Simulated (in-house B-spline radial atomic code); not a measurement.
# Cn⁴⁸⁺: excited configurations in jj coupling

Wanted: excitation energies of Cn⁴⁸⁺ as differences of total energies (ΔSCF).

Method: Dirac-Hartree-Fock, average of configuration, Fermi nucleus, basis-set limit. Code: in-house B-spline radial atomic code version 1.

## Step 1: The atom as given

| Property | Result |
| --- | --- |
| element | copernicium (Z = 112) |
| charge | +48 |
| electrons | 64 |
| configuration | 1s2 2s2 2p6 3s2 3p6 3d10 4s2 4p6 4d10 4f14 5s2 5p-2 |
| Hamiltonian | Dirac-Coulomb |
| nucleus | Fermi, rms radius 6.072 fm |

In configurations, a minus sign after the shell means j = l − 1/2 and a plus sign j = l + 1/2; the count of electrons follows.

The configuration is taken from the isoelectronic series, and need not be the lowest at this charge.

The run's settings:

```ini
Z = 112
electrons = 64.0
configuration = 1s2 2s2 2p6 3s2 3p6 3d10 4s2 4p6 4d10 4f14 5s2 5p-2
hamiltonian = dirac
method = hf
spin_polarised = False
nucleus = fermi
rms_radius = 6.071585889341805
mass_number = 285
atomic_mass = 285.177227
speed_of_light = 137.035999084
```

From the earlier run of the reference: total energy -46029.578233 hartree. Levels, eight at most:

```
orbital  occupation  energy (eV)  <r> (bohr)
  4p1/2           2     -4616.66      0.2222
  4p3/2           4     -3830.42      0.2627
  4d3/2           4     -3448.46      0.2531
  4d5/2           6     -3317.69      0.2635
  4f5/2           6     -2824.05      0.2410
  4f7/2           8     -2784.92      0.2457
  5s1/2           2     -2418.39      0.4228
  5p1/2           2     -2304.76      0.4254
```

## Step 2: Configuration 1s2 2s2 2p6 3s2 3p6 3d10 4s2 4p6 4d10 4f14 5s2 5p+1 8d+1

Changes to the settings of step 1:

```diff
@@ -2,3 +2,3 @@
 electrons = 64.0
-configuration = 1s2 2s2 2p6 3s2 3p6 3d10 4s2 4p6 4d10 4f14 5s2 5p-2
+configuration = 1s2 2s2 2p6 3s2 3p6 3d10 4s2 4p6 4d10 4f14 5s2 5p+1 8d+1
 hamiltonian = dirac
```

Main fields of the result record, rounded:

```text
{
  "status": "converged",
  "iterations": 9,
  "energy [hartree]": {"total": -45957.2625382, "kinetic": 65987.4481784, "nuclear": -122785.155177, "coulomb": 11435.1859799, "exact_exchange": -594.741519286},
  "breit [hartree]": {"gaunt": 87.32454, "retardation": -8.760868, "frequency_dependence": -2.535895},
  "qed [hartree]": {"uehling": -30.96062, "wichmann_kroll": 1.955748},
  "recoil [hartree]": 0.04346724,
  "orbitals [hartree, bohr; first row names the columns]": [
    ["name", "occ", "eps", "<r>"],
    ["1s1/2", 2.0, -7144.0052, 0.0098225],
    ["2s1/2", 2.0, -1517.0477, 0.04025],
    ["2p1/2", 2.0, -1478.065, 0.031259],
    ["2p3/2", 4.0, -1079.1021, 0.0446],
    ["3s1/2", 2.0, -461.09594, 0.10649],
    ["3p1/2", 2.0, -442.40082, 0.098499],
    ["3p3/2", 4.0, -344.82926, 0.12199],
    ["3d3/2", 4.0, -316.17541, 0.10406],
    ["3d5/2", 6.0, -299.54233, 0.11045],
    ["4s1/2", 2.0, -180.5102, 0.22674],
    ["4p1/2", 2.0, -171.30982, 0.22237],
    ["4p3/2", 4.0, -142.52574, 0.26215],
    ["4d3/2", 4.0, -128.42336, 0.25238],
    ["4d5/2", 6.0, -123.66839, 0.26295],
    ["4f5/2", 6.0, -105.52631, 0.24024],
    ["4f7/2", 8.0, -104.11455, 0.24512],
    ["5s1/2", 2.0, -90.01856, 0.42162],
    ["5p3/2", 1.0, -75.785601, 0.48085],
    ["8d5/2", 1.0, -22.563909, 1.5741]
  ],
  "sum_r [bohr^k]": {"-1": 1097.186, "1": 13.15255, "2": 5.954378},
  "energy_minus_base [hartree]": 72.3156945
}
```

Run time: 0.82 s. Hardware: 1 thread, shared host.

energy_minus_base is the energy less that of the reference run.

## Step 3: Run with 1s2 2s2 2p6 3s2 3p6 3d10 4s2 4p6 4d10 4f14 5s2 5p+2

Changes to the settings of step 2:

```diff
@@ -2,3 +2,3 @@
 electrons = 64.0
-configuration = 1s2 2s2 2p6 3s2 3p6 3d10 4s2 4p6 4d10 4f14 5s2 5p+1 8d+1
+configuration = 1s2 2s2 2p6 3s2 3p6 3d10 4s2 4p6 4d10 4f14 5s2 5p+2
 hamiltonian = dirac
```

From the record:

```text
{
  "status": "converged",
  "iterations": 9,
  "energy [hartree]": {"total": -46009.4622928, "kinetic": 66043.3915532, "nuclear": -122982.168065, "coulomb": 11525.9875233, "exact_exchange": -596.673304593},
  "breit [hartree]": {"gaunt": 87.4221, "retardation": -8.778885, "frequency_dependence": -2.549226},
  "qed [hartree]": {"uehling": -30.95845, "wichmann_kroll": 1.955656},
  "recoil [hartree]": 0.04350784,
  "orbitals [hartree, bohr; first row names the columns]": [
    ["name", "occ", "eps", "<r>"],
    ["1s1/2", 2.0, -7142.2598, 0.0098226],
    ["2s1/2", 2.0, -1515.4244, 0.040251],
    ["2p1/2", 2.0, -1476.401, 0.031261],
    ["2p3/2", 4.0, -1077.5015, 0.044602],
    ["3s1/2", 2.0, -459.60885, 0.1065],
    ["3p1/2", 2.0, -440.89078, 0.098511],
    ["3p3/2", 4.0, -343.36881, 0.122],
    ["3d3/2", 4.0, -314.67483, 0.10408],
    ["3d5/2", 6.0, -298.05263, 0.11048],
    ["4s1/2", 2.0, -179.16998, 0.22682],
    ["4p1/2", 2.0, -169.9437, 0.22248],
    ["4p3/2", 4.0, -141.2336, 0.26234],
    ["4d3/2", 4.0, -127.08593, 0.25264],
    ["4d5/2", 6.0, -122.34959, 0.26328],
    ["4f5/2", 6.0, -104.17475, 0.2406],
    ["4f7/2", 8.0, -102.77152, 0.24551],
    ["5s1/2", 2.0, -89.049143, 0.42305],
    ["5p3/2", 2.0, -74.779935, 0.4827]
  ],
  "sum_r [bohr^k]": {"-1": 1098.945, "1": 12.07566, "2": 3.453571},
  "energy_minus_base [hartree]": 20.11594
}
```

Run time: 0.7 s. Hardware: 1 thread, shared host.

## Step 4: Run with 1s2 2s2 2p6 3s2 3p6 3d10 4s2 4p6 4d10 4f14 5s2 5p-1 5p+1

Changes to the settings of step 3:

```diff
@@ -2,3 +2,3 @@
 electrons = 64.0
-configuration = 1s2 2s2 2p6 3s2 3p6 3d10 4s2 4p6 4d10 4f14 5s2 5p+2
+configuration = 1s2 2s2 2p6 3s2 3p6 3d10 4s2 4p6 4d10 4f14 5s2 5p-1 5p+1
 hamiltonian = dirac
```

From the record:

```text
{
  "status": "converged",
  "iterations": 9,
  "energy [hartree]": {"total": -46019.5936905, "kinetic": 66089.0025806, "nuclear": -123052.50656, "coulomb": 11540.315457, "exact_exchange": -596.405168276},
  "breit [hartree]": {"gaunt": 87.512, "retardation": -8.778567, "frequency_dependence": -2.528058},
  "qed [hartree]": {"uehling": -30.97644, "wichmann_kroll": 1.956981},
  "recoil [hartree]": 0.04336832,
  "orbitals [hartree, bohr; first row names the columns]": [
    ["name", "occ", "eps", "<r>"],
    ["1s1/2", 2.0, -7141.797, 0.0098227],
    ["2s1/2", 2.0, -1515.1207, 0.040252],
    ["2p1/2", 2.0, -1476.1412, 0.03126],
    ["2p3/2", 4.0, -1077.1955, 0.044604],
    ["3s1/2", 2.0, -459.34754, 0.10651],
    ["3p1/2", 2.0, -440.68324, 0.098503],
    ["3p3/2", 4.0, -343.10143, 0.12202],
    ["3d3/2", 4.0, -314.43391, 0.10409],
    ["3d5/2", 6.0, -297.79701, 0.11048],
    ["4s1/2", 2.0, -178.94047, 0.2269],
    ["4p1/2", 2.0, -169.80098, 0.22247],
    ["4p3/2", 4.0, -140.99922, 0.26251],
    ["4d3/2", 4.0, -126.90686, 0.25286],
    ["4d5/2", 6.0, -122.13597, 0.26339],
    ["4f5/2", 6.0, -103.97797, 0.24078],
    ["4f7/2", 8.0, -102.55743, 0.24563],
    ["5s1/2", 2.0, -88.96148, 0.42295],
    ["5p1/2", 1.0, -84.921703, 0.42492],
    ["5p3/2", 1.0, -74.703687, 0.48298]
  ],
  "sum_r [bohr^k]": {"-1": 1099.574, "1": 12.02248, "2": 3.3984},
  "energy_minus_base [hartree]": 9.98454225
}
```

It took 0.74 s on 1 thread, shared host.

## Step 5: The excitation energies

| net move | configuration | energy above the reference (eV) | largest <r> (bohr) |
| --- | --- | --- | --- |
| 5p1/2 → 5p3/2 | 1s2 2s2 2p6 3s2 3p6 3d10 4s2 4p6 4d10 4f14 5s2 5p-1 5p+1 | 271.69 | 0.483 |
| 2×5p1/2 → 2×5p3/2 | 1s2 2s2 2p6 3s2 3p6 3d10 4s2 4p6 4d10 4f14 5s2 5p+2 | 547.38 | 0.483 |
| 2×5p1/2 → 5p3/2, 8d5/2 | 1s2 2s2 2p6 3s2 3p6 3d10 4s2 4p6 4d10 4f14 5s2 5p+1 8d+1 | 1967.81 | 1.57 |

**Reading.** At the bottom stands 5p1/2 → 5p3/2 (271.69 eV), at the top 2×5p1/2 → 5p3/2, 8d5/2 (1967.81 eV). These are averages over configurations, without correlation, not spectroscopic levels.
